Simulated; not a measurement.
# TiSb3: a trial structure relaxed, part 2 of 3

Aim: relax TiSb3 from this start, Na3As type (P6_3/mmc, No. 194), and see where it ends.

DFT PBE, scalar-relativistic, plane waves, PAW. Earlier steps stand in the parts before.

## Step 3: A loose first relaxation


input.yaml

```yaml
crystal:
  lattice:
    - [5.3144995914, 0.0, 0.0]
    - [-2.6572497957, 4.6024916546, 0.0]
    - [0.0, 0.0, 9.2845620125]
  atoms:
    - { symbol: Ti, position: [0.3333333333, 0.6666666667, 0.25] }
    - { symbol: Ti, position: [0.6666666667, 0.3333333333, 0.75] }
    - { symbol: Sb, position: [0.0, 0.0, 0.25] }
    - { symbol: Sb, position: [0.0, 0.0, 0.75] }
    - { symbol: Sb, position: [0.3333333333, 0.6666666667, 0.5833] }
    - { symbol: Sb, position: [0.6666666667, 0.3333333333, 0.0833] }
    - { symbol: Sb, position: [0.3333333333, 0.6666666667, 0.9167] }
    - { symbol: Sb, position: [0.6666666667, 0.3333333333, 0.4167] }
basis:
  ecutwfc: 420
kpoints:
  mp_grid: { grid: [6, 6, 2] }
hamiltonian:
  xc: pbe
scf:
  occupations: { method: gaussian, width: 0.1 }
  lower_state_search: "off"
output:
  forces: true
  stress: true
  eigenvalues: true
relax:
  adjacent_minimum: "off"
  f_tol: 0.04
  max_steps: 70
  cell: { stress_tol: 0.4 }
```

The run is started by

```console
$ dft run input.yaml --threads 1 --pin off --max-ram 2560MiB --backend cpu --events-out ev --progress --plain --runs-dir out
```

Log:

```text
Warning: RAYON_NUM_THREADS=1 ignored (pool sized by the plan → 1); use --threads N
Engine: dft, aarch64-unknown-linux-gnu
Pseudopotentials: kind: paw
Pseudopotential: Ti, paw, valence charge 12, recommended cutoff 420 eV (normal), Ti.paw
Pseudopotential: Sb, paw, valence charge 15, recommended cutoff 420 eV (normal), Sb.paw
Functional definition: PBE
  parameter kappa = 0.804
  parameter beta = 0.06672455060314922
  exchange = pbe_x(kappa = kappa, mu = beta*pi^2/3)
  correlation = pbe_c(beta = beta)
Crystal: 8 atoms, lattice volume = 227.100 Å³
Basis set: ecut = 420 eV, 4429 PW (Γ), exchange–correlation on 72×72×128 points (8 copies of the dense FFT grid, shifted against one another)
Bands: 69, of which v1, the nominal top of the filled ones, is band 57 counted from 1 (56 counted from 0)
Symmetry: 24 space group operations
Space group: P63/mmc (ITA 194), of the structure as read, at distance tolerance 6.1e-5 Å
k-points: 14 of 72
Non-local potential: Ti, projectors of the file, l = 0: 3, l = 1: 2, l = 2: 3, l = 3: 1
Non-local potential: Sb, projectors of the file, l = 0: 2, l = 1: 2, l = 2: 2, l = 3: 2
PAW form: soft (Blöchl's): semilocal exchange-correlation on the pseudo side does not see the compensation charge
PAW one-centre angular grid: Ti, 590 points (default); XC on 64 Gauss nodes
PAW one-centre angular grid: Sb, 590 points (default); XC on 64 Gauss nodes
Initial density: superposition of atomic densities (neutral atoms: chi_scale 0, normalization atom), corrected by the library's trained network
Initial wavefunctions: pseudopotential atomic-orbital guess
Functional: x = pbe(κ = 0.804, μ = 0.2195149727645171), c = pbe(β = 0.06672455060314922)
SCF iter   1: F=—  HF=-43905.366789 eV  |F-HF|=—  |Δ(HF+E_count)|=         —  Δρ=5.45e-3  dr2=1.27e-1  ethr=1.77e-3  ⟨swp⟩=6.1  Hψ=4081  notcnv=0
preconditioner: auto → Resta (q_TF=auto, 2.432 Å⁻¹)  ε∞=8.2  [insulator: Δε(μ)=0.102 eV  Ē_g=5.666 eV  σ=0.100 eV  W_gap=0.51  n_scr=42 (ndim 8)  ℏωp=15.2 eV  f_vac=0.000  D(μ)=7.64/eV (n_scr^D=66)  ε∞_Penn≈8.2]
SCF iter   2: F=—  HF=-43905.360573 eV  |F-HF|=—  |Δ(HF+E_count)|=   6.22e-3  Δρ=2.79e-3  dr2=3.10e-2  ethr=1.12e-4  ⟨swp⟩=1.0  Hψ=1120  notcnv=0
SCF iter   3: F=—  HF=-43905.359386 eV  |F-HF|=—  |Δ(HF+E_count)|=   1.19e-3  Δρ=3.52e-4  dr2=2.16e-4  ethr=2.72e-5  ⟨swp⟩=2.0  Hψ=1018  notcnv=0
SCF iter   4: F=—  HF=-43905.359457 eV  |F-HF|=—  |Δ(HF+E_count)|=   7.11e-5  Δρ=1.07e-4  dr2=2.41e-5  ethr=1.89e-7  ⟨swp⟩=3.0  Hψ=2040  notcnv=0
SCF iter   5: F=—  HF=-43905.359560 eV  |F-HF|=—  |Δ(HF+E_count)|=   1.03e-4  Δρ=2.72e-5  dr2=2.60e-6  ethr=2.11e-8  ⟨swp⟩=2.0  Hψ=1311  notcnv=0
SCF iter   6: F=—  HF=-43905.359561 eV  |F-HF|=—  |Δ(HF+E_count)|=   1.27e-6  Δρ=9.29e-6  dr2=3.66e-7  ethr=2.28e-9  ⟨swp⟩=2.0  Hψ=1105  notcnv=0
SCF iter   7: F=-43905.359562 eV  HF=-43905.359562 eV  |F-HF|=1.96e-9  |Δ(HF+E_count)|=   2.47e-7  Δρ=3.30e-6  dr2=3.10e-8  ethr=8.77e-11  ⟨swp⟩=10.1  Hψ=3944  notcnv=0
SCF 1 converged in 7 iterations: F = -43905.359562 eV  dr2 = 3.10e-8
relax step   1: F+E_penalty+E_count = -43905.35956158 eV  Δ(F+E_penalty+E_count) = +0.000e0 eV  max|allowed force component| = 5.714e-1 eV/Å  Δτ_max = 0.0000 Å  P = -7.228 GPa  Ω = 227.100 Å³  (7 SCF iters, dr2 threshold 1.00e-7 eV, accepted)
Crystal: 8 atoms, lattice volume = 202.236 Å³
Basis set: ecut = 420 eV, 3949 PW (Γ), exchange–correlation on 72×72×128 points (8 copies of the dense FFT grid, shifted against one another)
Initial density: handed on by an earlier stage of this run
Initial wavefunctions: those handed on with the density
iter 1 solved again at ethr=1.77e-3 eV; its pass at ethr=3.10e-3 eV (dr2=2.01e0 eV) is discarded
SCF iter   1: F=—  HF=-43906.580161 eV  |F-HF|=—  |Δ(HF+E_count)|=         —  Δρ=1.97e-2  dr2=2.00e0  ethr=1.77e-3  ⟨swp⟩=1.0  Hψ=4656  notcnv=0
preconditioner: auto → Kerker (q_TF=auto, 2.480 Å⁻¹)  [metal: Δε(μ)=0.057 eV  Ē_g=5.987 eV  σ=0.100 eV  W_gap=0.31  n_scr=36 (ndim 8)  ℏωp=16.1 eV  f_vac=0.000  D(μ)=11.65/eV (n_scr^D=122)]
SCF iter   2: F=—  HF=-43906.453896 eV  |F-HF|=—  |Δ(HF+E_count)|=   1.26e-1  Δρ=1.04e-2  dr2=6.19e-1  ethr=1.76e-3  ⟨swp⟩=2.0  Hψ=1109  notcnv=0
SCF iter   3: F=—  HF=-43906.388309 eV  |F-HF|=—  |Δ(HF+E_count)|=   6.56e-2  Δρ=1.36e-3  dr2=1.31e-2  ethr=5.43e-4  ⟨swp⟩=2.0  Hψ=1141  notcnv=0
SCF iter   4: F=—  HF=-43906.387550 eV  |F-HF|=—  |Δ(HF+E_count)|=   7.59e-4  Δρ=5.42e-4  dr2=1.09e-3  ethr=1.15e-5  ⟨swp⟩=2.0  Hψ=1218  notcnv=0
SCF iter   5: F=—  HF=-43906.387613 eV  |F-HF|=—  |Δ(HF+E_count)|=   6.31e-5  Δρ=1.45e-4  dr2=1.12e-4  ethr=9.60e-7  ⟨swp⟩=2.0  Hψ=1129  notcnv=0
SCF iter   6: F=—  HF=-43906.387697 eV  |F-HF|=—  |Δ(HF+E_count)|=   8.37e-5  Δρ=3.96e-5  dr2=4.47e-6  ethr=9.81e-8  ⟨swp⟩=2.0  Hψ=1209  notcnv=0
SCF iter   7: F=-43906.387697 eV  HF=-43906.387697 eV  |F-HF|=2.94e-8  |Δ(HF+E_count)|=   6.83e-7  Δρ=1.27e-5  dr2=4.09e-7  ethr=7.02e-10  ⟨swp⟩=8.6  Hψ=4354  notcnv=0
SCF 2 converged in 7 iterations: F = -43906.387697 eV  dr2 = 4.09e-7
relax step   2: F+E_penalty+E_count = -43906.38769731 eV  Δ(F+E_penalty+E_count) = -1.028e0 eV  max|allowed force component| = 2.152e-1 eV/Å  Δτ_max = 0.0779 Å  P = -1.660 GPa  Ω = 202.236 Å³  energy of the carried Pulay correction = +4.463e-3 eV  (7 SCF iters, dr2 threshold 8.00e-7 eV, accepted)
Crystal: 8 atoms, lattice volume = 195.163 Å³
Basis set: ecut = 420 eV, 3829 PW (Γ), exchange–correlation on 72×72×128 points (8 copies of the dense FFT grid, shifted against one another)
iter 1 solved again at ethr=1.75e-4 eV; its pass at ethr=3.10e-3 eV (dr2=1.99e-1 eV) is discarded
SCF iter   1: F=—  HF=-43906.519279 eV  |F-HF|=—  |Δ(HF+E_count)|=         —  Δρ=6.73e-3  dr2=1.99e-1  ethr=1.75e-4  ⟨swp⟩=1.0  Hψ=4519  notcnv=0
preconditioner: auto → Kerker (q_TF=auto, 2.494 Å⁻¹)  [metal: Δε(μ)=0.024 eV  Ē_g=6.253 eV  σ=0.100 eV  W_gap=0.13  n_scr=36 (ndim 8)  ℏωp=16.4 eV  f_vac=0.000  D(μ)=9.48/eV (n_scr^D=86)]
SCF iter   2: F=—  HF=-43906.505164 eV  |F-HF|=—  |Δ(HF+E_count)|=   1.41e-2  Δρ=3.68e-3  dr2=6.28e-2  ethr=1.75e-4  ⟨swp⟩=1.0  Hψ=966  notcnv=0
SCF iter   3: F=—  HF=-43906.498003 eV  |F-HF|=—  |Δ(HF+E_count)|=   7.16e-3  Δρ=4.91e-4  dr2=9.56e-4  ethr=5.51e-5  ⟨swp⟩=1.9  Hψ=1031  notcnv=0
SCF iter   4: F=—  HF=-43906.497985 eV  |F-HF|=—  |Δ(HF+E_count)|=   1.84e-5  Δρ=1.83e-4  dr2=1.11e-4  ethr=8.38e-7  ⟨swp⟩=2.0  Hψ=1230  notcnv=0
SCF iter   5: F=—  HF=-43906.498106 eV  |F-HF|=—  |Δ(HF+E_count)|=   1.22e-4  Δρ=6.19e-5  dr2=1.65e-5  ethr=9.77e-8  ⟨swp⟩=2.1  Hψ=1127  notcnv=0
SCF iter   6: F=—  HF=-43906.498109 eV  |F-HF|=—  |Δ(HF+E_count)|=   3.09e-6  Δρ=2.12e-5  dr2=1.57e-6  ethr=1.45e-8  ⟨swp⟩=2.0  Hψ=1199  notcnv=0
SCF iter   7: F=-43906.498110 eV  HF=-43906.498110 eV  |F-HF|=8.63e-8  |Δ(HF+E_count)|=   2.42e-7  Δρ=7.87e-6  dr2=2.25e-7  ethr=7.02e-10  ⟨swp⟩=7.3  Hψ=3741  notcnv=0
SCF 3 converged in 7 iterations: F = -43906.498110 eV  dr2 = 2.25e-7
relax step   3: F+E_penalty+E_count = -43906.49810959 eV  Δ(F+E_penalty+E_count) = -1.104e-1 eV  max|allowed force component| = 6.302e-2 eV/Å  Δτ_max = 0.0592 Å  P = +1.409 GPa  Ω = 195.163 Å³  energy of the carried Pulay correction = +5.829e-3 eV  (7 SCF iters, dr2 threshold 8.00e-7 eV, accepted)
Crystal: 8 atoms, lattice volume = 198.951 Å³
Basis set: ecut = 420 eV, 3913 PW (Γ), exchange–correlation on 72×72×128 points (8 copies of the dense FFT grid, shifted against one another)
iter 1 solved again at ethr=5.49e-5 eV; its pass at ethr=3.10e-3 eV (dr2=6.26e-2 eV) is discarded
SCF iter   1: F=—  HF=-43906.519852 eV  |F-HF|=—  |Δ(HF+E_count)|=         —  Δρ=3.50e-3  dr2=6.23e-2  ethr=5.49e-5  ⟨swp⟩=1.0  Hψ=4485  notcnv=0
preconditioner: auto → Kerker (q_TF=auto, 2.486 Å⁻¹)  [metal: Δε(μ)=0.024 eV  Ē_g=6.236 eV  σ=0.100 eV  W_gap=0.13  n_scr=36 (ndim 8)  ℏωp=16.2 eV  f_vac=0.000  D(μ)=8.48/eV (n_scr^D=68)]
SCF iter   2: F=—  HF=-43906.515481 eV  |F-HF|=—  |Δ(HF+E_count)|=   4.37e-3  Δρ=1.78e-3  dr2=1.84e-2  ethr=5.47e-5  ⟨swp⟩=1.1  Hψ=967  notcnv=0
SCF iter   3: F=—  HF=-43906.513498 eV  |F-HF|=—  |Δ(HF+E_count)|=   1.98e-3  Δρ=1.98e-4  dr2=1.79e-4  ethr=1.61e-5  ⟨swp⟩=1.9  Hψ=1026  notcnv=0
SCF iter   4: F=—  HF=-43906.513612 eV  |F-HF|=—  |Δ(HF+E_count)|=   1.14e-4  Δρ=7.54e-5  dr2=2.60e-5  ethr=1.57e-7  ⟨swp⟩=2.0  Hψ=1226  notcnv=0
SCF iter   5: F=—  HF=-43906.513612 eV  |F-HF|=—  |Δ(HF+E_count)|=   2.78e-7  Δρ=3.15e-5  dr2=4.97e-6  ethr=2.28e-8  ⟨swp⟩=2.0  Hψ=1202  notcnv=0
SCF iter   6: F=-43906.513612 eV  HF=-43906.513613 eV  |F-HF|=2.64e-7  |Δ(HF+E_count)|=   6.28e-7  Δρ=1.18e-5  dr2=5.75e-7  ethr=7.02e-10  ⟨swp⟩=4.6  Hψ=4260  notcnv=0
SCF 4 converged in 6 iterations: F = -43906.513612 eV  dr2 = 5.75e-7
relax step   4: F+E_penalty+E_count = -43906.51361245 eV  Δ(F+E_penalty+E_count) = -1.550e-2 eV  max|allowed force component| = 1.449e-2 eV/Å  Δτ_max = 0.0081 Å  P = -0.089 GPa  Ω = 198.951 Å³  energy of the carried Pulay correction = +5.092e-3 eV  (6 SCF iters, dr2 threshold 8.00e-7 eV, accepted)
Initial wavefunctions: pseudopotential atomic-orbital guess (no wavefunctions were taken with the density)
iter 1 solved again at ethr=4.67e-8 eV; its pass at ethr=3.10e-3 eV (dr2=5.32e-5 eV) is discarded
SCF iter   1: F=—  HF=-43906.508042 eV  |F-HF|=—  |Δ(HF+E_count)|=         —  Δρ=1.39e-4  dr2=4.71e-6  ethr=4.67e-8  ⟨swp⟩=4.0  Hψ=6431  notcnv=0
preconditioner: auto → Kerker (q_TF=auto, 2.486 Å⁻¹)  [metal: Δε(μ)=0.032 eV  Ē_g=6.209 eV  σ=0.100 eV  W_gap=0.18  n_scr=36 (ndim 8)  ℏωp=16.2 eV  f_vac=0.000  D(μ)=8.95/eV (n_scr^D=68)]
SCF iter   2: F=—  HF=-43906.508077 eV  |F-HF|=—  |Δ(HF+E_count)|=   3.52e-5  Δρ=7.42e-5  dr2=1.38e-6  ethr=4.13e-9  ⟨swp⟩=2.1  Hψ=1218  notcnv=0
SCF iter   3: F=—  HF=-43906.508082 eV  |F-HF|=—  |Δ(HF+E_count)|=   5.00e-6  Δρ=5.83e-6  dr2=4.69e-8  ethr=1.21e-9  ⟨swp⟩=2.0  Hψ=1708  notcnv=0
SCF iter   4: F=—  HF=-43906.508082 eV  |F-HF|=—  |Δ(HF+E_count)|=   4.40e-8  Δρ=1.79e-6  dr2=1.31e-8  ethr=4.12e-11  ⟨swp⟩=2.0  Hψ=1230  notcnv=0
iter 5 did not close the SCF: its close was put off for the readings that it lacked (scf_convergence_deferred on its scf_iter line)
SCF iter   5: F=-43906.508082 eV  HF=-43906.508082 eV  |F-HF|=2.04e-10  |Δ(HF+E_count)|=   5.16e-9  Δρ=5.75e-7  dr2=1.80e-9  ethr=1.15e-11  ⟨swp⟩=2.0  Hψ=1229  notcnv=0
SCF iter   6: F=-43906.508082 eV  HF=-43906.508082 eV  |F-HF|=1.02e-10  |Δ(HF+E_count)|=  2.84e-10  Δρ=2.68e-7  dr2=2.14e-10  ethr=1.58e-12  ⟨swp⟩=2.0  Hψ=2922  notcnv=0
SCF 5 converged in 6 iterations: F = -43906.508082 eV  dr2 = 2.14e-10
relax step   5: F+E_penalty+E_count = -43906.50808191 eV  Δ(F+E_penalty+E_count) = +5.531e-3 eV  max|allowed force component| = 1.478e-2 eV/Å  Δτ_max = 0.0000 Å  P = -0.088 GPa  Ω = 198.951 Å³  stress off target by 1.52e-1 GPa  SCF on the basis re-selected at this cell (its energy is not comparable with the rows above)  (6 SCF iters)
basis re-selected at this cell: Δ(F+E_penalty+E_count) = +5.531e-3 eV, ΔP = +0.001 GPa vs the last step (what re-selecting the basis moved, of the pressure what is left beyond the Pulay correction that the steps carried, after the strain that the cell walked since its last selection, with what the two solves' SCF thresholds leave and, on support functions, any second-order correction that the steps lacked; it is no measure of the basis error at this ecutwfc). This SCF's stress stands 1.52e-1 GPa from its target on what of the cell is left free (relax.cell.stress_tol is 4.00e-1 GPa) and its largest allowed force component is 1.48e-2 eV/Å (relax.f_tol is 4.00e-2 eV/Å): within both
SCF converged after 6 iterations
Free energy (F): -43906.508082 eV
Harris-Foulkes:  -43906.508082 eV  (|F-HF|=1.02e-10)
Internal energy: -43906.463336 eV  (E = F + TS)
E sigma→0 (E₀):  -43906.485709 eV
Entropy (-TS):   -0.044746 eV (-5.593 meV/atom)
Fermi energy:    11.729218 eV
--- Per-component energies (eV) ---
  E_band       = -1207.817299
  E_kinetic    = 1786.275556
  E_local      = -10610.929996  (includes V_loc(G=0)·N_el)
  E_nonlocal   = 2192.661894
  E_hartree    = 4778.147477
  E_xc         = -1026.459070
  E_vxc        = -822.671637  (∫ρ·V_xc dr)
  E_paw        = -29548.215000  (= ΣΔE_a)
  E_vpaw       = -3309.448802  (= ΣTr[D̂ρ^β])
  E_aug_tail   = 0.000227  (compensation charges beyond the density's cutoff)
  E_ewald      = -11477.944425
  E_smearing   = -0.044746  (= −TS)
  E_closure    = 0.000000  (closes the sum)
  Σ components = -43906.508082   (vs F -43906.508082, Δ=0.00e0)
--- Forces (eV/Å), atoms counted from 1 ---
  atom   1  Ti    -0.00000000     0.00000000     0.00000000
  atom   2  Ti     0.00000000    -0.00000000    -0.00000000
  atom   3  Sb     0.00000000    -0.00000000    -0.00000000
  atom   4  Sb     0.00000000     0.00000000     0.00000000
  atom   5  Sb     0.00000000     0.00000000    -0.01478081
  atom   6  Sb     0.00000000    -0.00000000    -0.01478081
  atom   7  Sb     0.00000000     0.00000000     0.01478081
  atom   8  Sb    -0.00000000    -0.00000000     0.01478081
  max |Σ_I F_I| component: 7.17e-17 eV/Å
--- Stress (GPa, compression-positive) ---
       -0.151500      -0.000000       0.000000
        0.000000      -0.151500      -0.000000
        0.000000      -0.000000       0.038565
  P = ⅓ Tr σ = -0.0881 GPa (-0.881 kbar)
--- Band table (eV; the first three rows and the last of 14) ---
  k-point 0: bands = ["-45.4846", "-45.4846", "-21.7781", "-21.7780", "-21.7513", "-21.7513", "-21.7511", "-21.7511", "-17.4655", "-17.4655", "-17.4648", "-17.4648", "-17.4348", "-17.4348", "-17.4343", "-17.4343", "-17.3750", "-17.3701", "-17.3701", "-17.3614", "-17.3610", "-17.3610", "-17.3460", "-17.3460", "-17.3383", "-17.3373", "-17.3373", "-17.3262", "-17.0387", "-17.0376", "-17.0013", "-17.0013", "-17.0008", "-17.0008", "-16.9325", "-16.9325", "-16.9317", "-16.9317", "-0.5855", "0.8143", "1.0750", "3.8523", "4.9112", "5.4183", "8.1688", "8.1688", "8.4006", "8.4006", "9.0756", "9.1113", "9.1113", "9.3972", "9.5548", "10.0578", "10.0578", "11.0741", "11.8697", "11.8697", "12.2221", "12.2221", "12.8356", "12.8356", "13.0996", "13.0996", "13.2236", "13.3214", "13.6129", "13.7067", "13.7067"]
  k-point 1: bands = ["-45.4846", "-45.4846", "-21.7781", "-21.7781", "-21.7512", "-21.7512", "-21.7512", "-21.7512", "-17.4652", "-17.4652", "-17.4652", "-17.4652", "-17.4345", "-17.4345", "-17.4345", "-17.4345", "-17.3672", "-17.3672", "-17.3664", "-17.3664", "-17.3664", "-17.3664", "-17.3408", "-17.3408", "-17.3408", "-17.3408", "-17.3332", "-17.3332", "-17.0381", "-17.0381", "-17.0011", "-17.0011", "-17.0011", "-17.0011", "-16.9321", "-16.9321", "-16.9321", "-16.9321", "-0.1904", "-0.1904", "2.5835", "2.5835", "5.3226", "5.3226", "8.2503", "8.2503", "8.2503", "8.2503", "9.3189", "9.3189", "9.5568", "9.5568", "9.5568", "9.5568", "10.4193", "10.4193", "12.2380", "12.2380", "12.2380", "12.2380", "12.4017", "12.4017", "12.8058", "12.8058", "12.8058", "12.8058", "14.0686", "14.0686", "14.0686"]
  k-point 2: bands = ["-45.4846", "-45.4846", "-21.7781", "-21.7781", "-21.7514", "-21.7512", "-21.7511", "-21.7508", "-17.4682", "-17.4676", "-17.4633", "-17.4625", "-17.4314", "-17.4297", "-17.4294", "-17.4280", "-17.3809", "-17.3720", "-17.3690", "-17.3651", "-17.3641", "-17.3631", "-17.3481", "-17.3463", "-17.3437", "-17.3380", "-17.3347", "-17.3204", "-17.0381", "-17.0369", "-17.0020", "-17.0016", "-17.0014", "-17.0009", "-16.9342", "-16.9337", "-16.9330", "-16.9324", "-0.3705", "0.9981", "1.2510", "3.6486", "4.5811", "4.5881", "7.5454", "7.7175", "8.4147", "8.4345", "8.7114", "8.8164", "9.0690", "9.8537", "10.2383", "10.3219", "10.8488", "10.9465", "11.5824", "11.9098", "11.9933", "12.4498", "12.6525", "12.9291", "13.2001", "13.2501", "13.3797", "13.6555", "13.8396", "13.8828", "13.9297"]
  k-point 13: bands = ["-45.4845", "-45.4845", "-21.7782", "-21.7782", "-21.7515", "-21.7515", "-21.7502", "-21.7502", "-17.4780", "-17.4780", "-17.4348", "-17.4348", "-17.4335", "-17.4335", "-17.4010", "-17.4010", "-17.3865", "-17.3865", "-17.3849", "-17.3849", "-17.3804", "-17.3804", "-17.3426", "-17.3426", "-17.3423", "-17.3423", "-17.3236", "-17.3236", "-17.0353", "-17.0353", "-17.0043", "-17.0043", "-17.0017", "-17.0017", "-16.9382", "-16.9382", "-16.9373", "-16.9373", "1.6701", "1.6701", "2.3488", "2.3488", "2.4263", "2.4263", "7.3241", "7.3241", "7.4091", "7.4091", "7.4822", "7.4822", "10.5468", "10.5468", "10.8309", "10.8309", "11.0555", "11.0555", "12.4010", "12.4010", "12.5894", "12.5894", "12.9896", "12.9896", "13.0574", "13.0574", "14.2969", "14.2969", "14.8779", "14.8779", "14.9657"]
--- Relaxed structure (4 steps of the walk, 4 accepted, 1 SCFs on fresh bases) ---
  F+E_penalty+E_count = -43906.50808191 eV   max|allowed force component| = 1.478e-2 eV/Å   (the final SCF, on the basis selected at the relaxed cell)
  cell:  # Å, volume = 198.9509 Å³
    - [4.948693189492161, 4.473691093256091e-34, 5.750776833886786e-18]
    - [-2.4743465947460805, 4.28569401763525, -2.875388416943392e-18]
    - [1.0046749127689824e-17, 1.5631297609699323e-33, 9.380676401682697]
  atoms:
    - { symbol: Ti, position: [0.33333333333333326, 0.6666666666666665, 0.25] }
    - { symbol: Ti, position: [0.6666666666666666, 0.33333333333333326, 0.7500000000000001] }
    - { symbol: Sb, position: [-3.851859888774472e-34, 7.501655450663415e-33, 0.25] }
    - { symbol: Sb, position: [-4.8148248609680896e-33, -6.948947774228715e-33, 0.7500000000000001] }
    - { symbol: Sb, position: [0.33333333333333326, 0.6666666666666665, 0.5693997016044994] }
    - { symbol: Sb, position: [0.6666666666666666, 0.33333333333333326, 0.06939970160449935] }
    - { symbol: Sb, position: [0.33333333333333326, 0.6666666666666665, 0.9306002983955005] }
    - { symbol: Sb, position: [0.6666666666666666, 0.33333333333333326, 0.4306002983955008] }
```

Wall time 69 s (1 thread of Arm Neoverse V2, shared host); peak memory 0.54 GiB.

Step by step:

```csv
step,energy from step 1 (eV/cell),largest force component (eV/Å),pressure (GPa),volume (Å³)
1,0.0000,0.5714,-7.23,227.10
2,-1.0281,0.2152,-1.66,202.24
3,-1.1385,0.0630,1.41,195.16
4,-1.1541,0.0145,-0.09,198.95
5,-1.1485,0.0148,-0.09,198.95
```

Step 1 is the start. Step 5 repeats the geometry before it on a plane-wave basis chosen anew for that cell, so its energy need not be comparable with the rows above.

|  | before | after | change |
| --- | --- | --- | --- |
| a (Å) | 5.314 | 4.949 | -6.9 % |
| b (Å) | 5.314 | 4.949 | -6.9 % |
| c (Å) | 9.285 | 9.381 | +1.0 % |
| volume (Å³/atom) | 28.39 | 24.87 | -12.4 % |
| shortest distance (Å) | 3.068 | 2.857 | -6.9 % |
| space group (0.01 Å) | P6_3/mmc | P6_3/mmc | same |

Forces and stress were held to the start's 24 operations: a distortion of lower symmetry was not tested.

(Part 2 of 3 ends here.)
